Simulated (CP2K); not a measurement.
# GFN1-xTB run of B2H4S2 (SMILES BSBS), part 2 of 2

CP2K 2026.2.

## 3. The distorted shape, same level

molecule.xyz reads:

```xyz
8

B     -0.363654     2.331246    -1.598162
S     -0.466180     0.864180     0.814090
B      0.165480    -0.772000     0.383800
S      0.231970    -2.025390     1.636870
H      0.038366     1.835736    -2.575432
H     -0.740934     3.433706    -1.564192
H      0.523100    -1.007600    -0.701820
H      0.727200    -3.009470     0.891130
```

molecule.inp reads:

```
&GLOBAL
   PROJECT_NAME molecule
   RUN_TYPE ENERGY
   PRINT_LEVEL MEDIUM
&END GLOBAL

&FORCE_EVAL
   METHOD Quickstep
   &DFT
      CHARGE 0
      MULTIPLICITY 1
      &QS
         METHOD XTB
         EPS_DEFAULT 1.0E-10
         &XTB
            GFN_TYPE 1
            CHECK_ATOMIC_CHARGES F
         &END XTB
      &END QS
      &POISSON
         PERIODIC NONE
         POISSON_SOLVER ANALYTIC
      &END POISSON
      &SCF
         SCF_GUESS ATOMIC
         EPS_SCF 1.0E-07
         MAX_SCF 80
         ADDED_MOS 2
         &DIAGONALIZATION
            ALGORITHM STANDARD
         &END DIAGONALIZATION
         &MIXING
            METHOD DIRECT_P_MIXING
            ALPHA 0.4
         &END MIXING
      &END SCF
      &PRINT
         &MOMENTS
            PERIODIC F
            REFERENCE COM
            MAX_MOMENT 1
         &END MOMENTS
         &MO ON
            ENERGIES T
            OCCUPATION_NUMBERS T
            NDIGITS 6
            &EACH
               QS_SCF 0
            &END EACH
            ADD_LAST NUMERIC
         &END MO
         &HIRSHFELD OFF
         &END HIRSHFELD
      &END PRINT
   &END DFT
   &SUBSYS
      &CELL
         ABC [angstrom] 17.5 22.4 20.2
         PERIODIC NONE
      &END CELL
      &TOPOLOGY
         COORD_FILE_NAME molecule.xyz
         COORD_FILE_FORMAT XYZ
         &CENTER_COORDINATES
         &END CENTER_COORDINATES
      &END TOPOLOGY
   &END SUBSYS
&END FORCE_EVAL
```

Command:

```
$ OMP_NUM_THREADS=1 cp2k.psmp -i molecule.inp > molecule.out 2>&1
```

The program printed:

```text
CP2K| version string:                                       CP2K version 2026.2
 CP2K| Input file name                                              molecule.inp

 GLOBAL| Basis set file name                                           BASIS_SET
 GLOBAL| Potential file name                                           POTENTIAL
 GLOBAL| Coordinate file name                                       molecule.xyz
 GLOBAL| Method name                                                        CP2K
 GLOBAL| Project name                                                   molecule
 GLOBAL| Run type                                                         ENERGY
 GLOBAL| FFT library                                                       FFTW3
 GLOBAL| Diagonalization library                                       ScaLAPACK
 GLOBAL| Global print level                                               MEDIUM
 GLOBAL| Total number of message passing processes                             1
 GLOBAL| Number of threads for this process                                    1
 GLOBAL| CPU model name                          AMD EPYC 9R45 96-Core Processor

 CELL| Volume [angstrom^3]:                                          7918.400000
 CELL| Vector a [angstrom]:      17.500     0.000     0.000   |a| =    17.500000
 CELL| Vector b [angstrom]:       0.000    22.400     0.000   |b| =    22.400000
 CELL| Vector c [angstrom]:       0.000     0.000    20.200   |c| =    20.200000
 CELL| Angle (b,c), alpha [degree]:                                    90.000000
 CELL| Angle (a,c), beta  [degree]:                                    90.000000
 CELL| Angle (a,b), gamma [degree]:                                    90.000000
 CELL| Numerically orthorhombic:                                             YES
 CELL| Periodicity                                                          NONE

 GENERATE|  Preliminary Number of Bonds generated:                             0
 GENERATE|  Achieved consistency in connectivity generation.

 xTB| Parameter file                                             xTB1_parameters
 xTB| Basis expansion STO-NG                                                   6
 xTB| Basis expansion STO-NG for Hydrogen                                      4
 xTB| Repulsive pair potential accuracy                               0.1000E-09
 xTB| Repulsive enhancement factor                                      0.000000
 xTB| Halogen interaction potential                                            T
 xTB| Halogen interaction potential cutoff radius                         20.000
 xTB| Nonbonded interactions                                                   F
 xTB| vdW potential type:                                              DFTD3(BJ)
 xTB| D3 Dispersion: Parameter                                         dftd3.dat
 xTB| Huckel constants ks kp kd                        1.850     2.250     2.000
 xTB| Huckel constants ksp k2sh                                  2.080     2.850
 xTB| Mataga-Nishimoto exponent                                            2.000
 xTB| Repulsion potential exponent                                         1.500
 xTB| Coordination number scaling kcn(s) kcn(p) kc     0.006    -0.003    -0.005
 xTB| Electronegativity scaling                                           -0.007
 xTB| Halogen potential scaling kxr kx2                          1.300     0.440
 xTB| SCC mixer:                                                       AUTO
 xTB| tblite accuracy:                                                 1.000E+00
 xTB| tblite SCC mixer damping:                                            0.400
 xTB| tblite SCC mixer iterations:                                           250
 xTB| tblite SCC mixer memory:                                               250
 xTB| tblite SCC mixer solver:                                         GVD
 xTB| tblite SCC mixer omega0:                                         1.000E-02
 xTB| tblite SCC mixer min weight:                                     1.000E+00
 xTB| tblite SCC mixer max weight:                                     1.000E+05
 xTB| tblite SCC mixer weight factor:                                  1.000E-02

 vdW POTENTIAL|                                                   Pair Potential
 vdW POTENTIAL|          DFT-D3 (Version 3.1)
 vdW POTENTIAL|          Potential Form: S. Grimme et al, JCP 132: 154104 (2010)
 vdW POTENTIAL|          BJ Damping: S. Grimme et al, JCC 32: 1456 (2011)
 vdW POTENTIAL|          Cutoff Radius [Bohr]:                             15.00
 vdW POTENTIAL|          s6 Scaling Factor:                               1.0000
 vdW POTENTIAL|          a1 Damping Factor:                               0.6300
 vdW POTENTIAL|          s8 Scaling Factor:                               2.4000
 vdW POTENTIAL|          a2 Damping Factor:                               5.0000
 vdW POTENTIAL|          Cutoff for CN calculation:                   0.1000E-05

 ATOMIC KIND INFORMATION

  1. Atomic kind: B                                     Number of atoms:       2

     Orbital Basis Set                                              Boron_STO-6G

       Number of orbital shell sets:                                           2
       Number of orbital shells:                                               2
       Number of primitive Cartesian functions:                               12
       Number of Cartesian basis functions:                                    4
       Number of spherical basis functions:                                    4
       Norm type:                                                              2

     AE Potential information for                                          Boron
       Gaussian exponent of the core charge distribution:               2.974420
       Electronic configuration (s p d ...):                       2   1   0   0

  2. Atomic kind: S                                     Number of atoms:       2

     Orbital Basis Set                                             Sulfur_STO-6G

       Number of orbital shell sets:                                           3
       Number of orbital shells:                                               3
       Number of primitive Cartesian functions:                               18
       Number of Cartesian basis functions:                                   10
       Number of spherical basis functions:                                    9
       Norm type:                                                              2

     AE Potential information for                                         Sulfur
       Gaussian exponent of the core charge distribution:               1.922338
       Electronic configuration (s p d ...):                       2   4   0   0

  3. Atomic kind: H                                     Number of atoms:       4

     Orbital Basis Set                                           Hydrogen_STO-4G

       Number of orbital shell sets:                                           2
       Number of orbital shells:                                               2
       Number of primitive Cartesian functions:                               16
       Number of Cartesian basis functions:                                    2
       Number of spherical basis functions:                                    2
       Norm type:                                                              2

     AE Potential information for                                       Hydrogen
       Gaussian exponent of the core charge distribution:              12.500000
       Electronic configuration (s p d ...):                       1   0   0   0

 MOLECULE KIND INFORMATION

 All atoms are their own molecule, skipping detailed information

 TOTAL NUMBERS AND MAXIMUM NUMBERS

  Total number of            - Atomic kinds:                                   3
                             - Atoms:                                          8
                             - Shell sets:                                    18
                             - Shells:                                        18
                             - Primitive Cartesian functions:                124
                             - Cartesian basis functions:                     36
                             - Spherical basis functions:                     34

  Maximum angular momentum of the orbital basis functions:                     2

 MODULE QUICKSTEP: ATOMIC COORDINATES IN ANGSTROM

   Atom Kind Element         X             Y             Z       Z(eff)     Mass
      1    1 B     5      8.393213     13.319128      8.971119   3.0000  10.8110
      2    2 S    16      8.290687     11.852062     11.383371   6.0000  32.0650
      3    1 B     5      8.922347     10.215882     10.953081   3.0000  10.8110
      4    2 S    16      8.988837      8.962492     12.206151   6.0000  32.0650
      5    3 H     1      8.795233     12.823618      7.993849   1.0000   1.0079
      6    3 H     1      8.015933     14.421588      9.005089   1.0000   1.0079
      7    3 H     1      9.279967      9.980282      9.867461   1.0000   1.0079
      8    3 H     1      9.484067      7.978412     11.460411   1.0000   1.0079

 SCF PARAMETERS         Density guess:                                    ATOMIC
                        --------------------------------------------------------
                        max_scf:                                              80
                        max_scf_history:                                       0
                        max_diis:                                              4
                        --------------------------------------------------------
                        eps_scf:                                        1.00E-07
                        eps_scf_history:                                0.00E+00
                        eps_diis:                                       1.00E-01
                        eps_eigval:                                     1.00E-05
                        --------------------------------------------------------
                        level_shift [a.u.]:                             0.000000
                        added MOs                                         2    0
                        --------------------------------------------------------
                        Mixing method:                           DIRECT_P_MIXING
                        --------------------------------------------------------
                        No outer SCF

 PW_GRID| Information for grid number                                          1
 PW_GRID| Cutoff [a.u.]                                                      1.0
 PW_GRID| spherical cutoff:                                                   NO
 PW_GRID|   Bounds   1             -7       7                Points:          15
 PW_GRID|   Bounds   2            -10       9                Points:          20
 PW_GRID|   Bounds   3             -9       8                Points:          18
 PW_GRID| Volume element (a.u.^3)   9.896         Volume (a.u.^3)     53436.0126
 PW_GRID| Grid span                                                    FULLSPACE

 POISSON| Solver                                                        ANALYTIC
 POISSON| Periodicity                                                       NONE

 Extrapolation method: initial_guess

 Number of electrons:                                                         22
 Number of occupied orbitals:                                                 11
 Number of molecular orbitals:                                                13

 Number of orbital functions:                                                 34
 Number of independent orbital functions:                                     34

 SCF WAVEFUNCTION OPTIMIZATION

  Step     Update method      Time    Convergence         Total energy    Change
  ------------------------------------------------------------------------------
     1 P_Mix/Diag. 0.40E+00    0.0     1.74999720       -12.0774399790 -1.21E+01
     2 P_Mix/Diag. 0.40E+00    0.0     0.86134625       -11.9365630932  1.41E-01
     3 P_Mix/Diag. 0.40E+00    0.0     0.42714863       -12.0887517687 -1.52E-01
     4 P_Mix/Diag. 0.40E+00    0.0     0.28176469       -12.1508614405 -6.21E-02
     5 P_Mix/Diag. 0.40E+00    0.0     0.15668696       -12.1915982203 -4.07E-02
     6 P_Mix/Diag. 0.40E+00    0.0     0.09250764       -12.2159024548 -2.43E-02
     7 DIIS/Diag.  0.44E-02    0.0     0.06516716       -12.2304679366 -1.46E-02
     8 DIIS/Diag.  0.12E-01    0.0     0.01934305       -12.2522606625 -2.18E-02
     9 DIIS/Diag.  0.70E-02    0.0     0.00601240       -12.2523075990 -4.69E-05
    10 DIIS/Diag.  0.11E-02    0.0     0.00106108       -12.2523307584 -2.32E-05
    11 DIIS/Diag.  0.31E-04    0.0     0.00003335       -12.2523313053 -5.47E-07
    12 DIIS/Diag.  0.11E-04    0.0     0.00000627       -12.2523313060 -6.93E-10
    13 DIIS/Diag.  0.35E-05    0.0     0.00000710       -12.2523313060 -4.55E-11
    14 DIIS/Diag.  0.30E-05    0.0     0.00000218       -12.2523313060 -8.84E-12
    15 DIIS/Diag.  0.30E-05    0.0     0.00000331       -12.2523313060 -1.06E-12
    16 DIIS/Diag.  0.24E-06    0.0     0.00000035       -12.2523313061 -6.33E-12
    17 DIIS/Diag.  0.90E-07    0.0     0.00000007       -12.2523313061 -3.38E-14

  *** SCF run converged in    17 steps ***

  Core Hamiltonian energy:                                    -12.34878091139955
  Repulsive potential energy:                                   0.08406273577843
  Electronic energy:                                            0.01470167567853
  DFTB3 3rd order energy:                                       0.00038079170845
  Dispersion energy:                                           -0.00269559781962
  Correction for halogen bonding:                               0.00000000000000

  Total energy:                                               -12.25233130605376

 MULLIKEN POPULATION ANALYSIS

  # Atom   Element   Kind        Atomic population                    Net charge
       1     B          1                 2.734097                      0.265903
       3     B          1                 2.770721                      0.229279
       2     S          2                 6.225443                     -0.225443
       4     S          2                 6.197175                     -0.197175
       5     H          3                 1.048182                     -0.048182
       6     H          3                 1.047506                     -0.047506
       7     H          3                 1.100641                     -0.100641
       8     H          3                 0.876236                      0.123764
 # Total charge                          22.000000                      0.000000

 TB_DIPOLE| Dipole type                                             non-periodic
 TB_DIPOLE| Ref. Point [Bohr]      16.35654114      20.36176692      21.26704607
 TB_DIPOLE| Moment [a.u.]           0.13475479       0.23580864      -0.87668127
 TB_DIPOLE| Moment [Debye]          0.34251247       0.59936573      -2.22830131
 TB_DIPOLE| Derivative [a.u.]       0.00000000       0.00000000       0.00000000

 MO| EIGENVALUES AND OCCUPATION NUMBERS
 MO|
 MO|  Index      Eigenvalue [a.u.]        Eigenvalue [eV]             Occupation
 MO|      1              -0.847886             -23.072154               2.000000
 MO|      2              -0.817922             -22.256777               2.000000
 MO|      3              -0.579521             -15.769566               2.000000
 MO|      4              -0.551236             -14.999905               2.000000
 MO|      5              -0.522606             -14.220843               2.000000
 MO|      6              -0.494471             -13.455249               2.000000
 MO|      7              -0.450366             -12.255094               2.000000
 MO|      8              -0.439143             -11.949687               2.000000
 MO|      9              -0.431175             -11.732881               2.000000
 MO|     10              -0.398194             -10.835421               2.000000
 MO|     11              -0.388041             -10.559140               2.000000
 MO|     12              -0.322486              -8.775297               0.000000
 MO|     13              -0.318521              -8.667408               0.000000
 MO| Sum:                                                              22.000000
 MO| E(Fermi):           -0.388041 a.u.        -10.559140 eV
 MO| Band gap:            0.065555 a.u.          1.783843 eV

 ENERGY| Total FORCE_EVAL ( QS ) energy [hartree]            -12.252331306053760

 MEMORY| Estimated peak process memory [MiB]                                 200

 -------------------------------------------------------------------------------
 ----                             MULTIGRID INFO                            ----
 -------------------------------------------------------------------------------
 total grid count     :          2162              cutoff [a.u.]            1.00

 -------------------------------------------------------------------------------
 -                                                                             -
 -                                T I M I N G                                  -
 -                                                                             -
 -------------------------------------------------------------------------------
 SUBROUTINE                       CALLS  ASD         SELF TIME        TOTAL TIME
                                MAXIMUM       AVERAGE  MAXIMUM  AVERAGE  MAXIMUM
 CP2K                                 1  1.0    0.005    0.005    0.090    0.090
 qs_init_subsys                       1  2.0    0.001    0.001    0.059    0.059
 qs_dispersion_pairpot_init           1  3.0    0.051    0.051    0.051    0.051
 qs_energies                          1  2.0    0.000    0.000    0.024    0.024
 scf_env_do_scf                       1  3.0    0.000    0.000    0.021    0.021
 scf_env_do_scf_inner_loop           17  4.0    0.001    0.001    0.021    0.021
 qs_scf_new_mos                      17  5.0    0.000    0.000    0.018    0.018
 calculate_dm_sparse                 18  6.0    0.000    0.000    0.010    0.010
 cp_dbcsr_plus_fm_fm_t               18  7.0    0.000    0.000    0.009    0.009
 dbcsr_multiply_generic              18  8.0    0.000    0.000    0.007    0.007
 eigensolver                         18  6.0    0.000    0.000    0.004    0.004
 make_m2s                            36  9.0    0.000    0.000    0.004    0.004
 copy_dbcsr_to_fm                    35  6.4    0.000    0.000    0.004    0.004
 parser_read_line                   370  3.1    0.000    0.000    0.003    0.003
 dbcsr_complete_redistribute         71  8.2    0.002    0.002    0.003    0.003
 -------------------------------------------------------------------------------

 -------------------------------------------------------------------------------
```

Run time: 0.92 s. Hardware: 1 thread of AMD EPYC 9R45 (Zen 5), shared host; peak memory 0.19 GiB.

## 4. Outcome

This closing draws on all 2 parts.

Level: GFN1-xTB.

| quantity | value |
| --- | --- |
| first shape: total energy | -12.38473 Eh |
| first shape: dipole moment (from atomic charges alone) | 1.35 D |
| first shape: HOMO energy | -11.53 eV |
| first shape: LUMO energy | -7.39 eV |
| first shape: HOMO–LUMO gap | 4.15 eV |
| first shape: dispersion energy | -7.28 kJ/mol |
| distorted shape: total energy | -12.25233 Eh |
| distorted shape: dipole moment (from atomic charges alone) | 2.33 D |
| distorted shape: HOMO energy | -10.56 eV |
| distorted shape: LUMO energy | -8.78 eV |
| distorted shape: HOMO–LUMO gap | 1.78 eV |
| distorted shape: dispersion energy | -7.08 kJ/mol |
| energy change with the B1–S2 bond stretched from 1.766 to 2.825 Å | 3.603 eV |

What this shows: One bond (distorted shape) is far stretched, which a spin-restricted single reference describes badly. With the B1–S2 bond stretched from 1.766 to 2.825 Å the energy rises by 3.60 eV (348 kJ/mol). The first shape isn't relaxed at this level, so the change isn't measured from a minimum. A restricted reference can't describe the breaking bond well at this length. The dipole (first shape) comes from point charges on the atoms alone, without atomic dipoles, so it is partial. The dipole (distorted shape) comes from point charges on the atoms alone, without atomic dipoles, so it is partial.
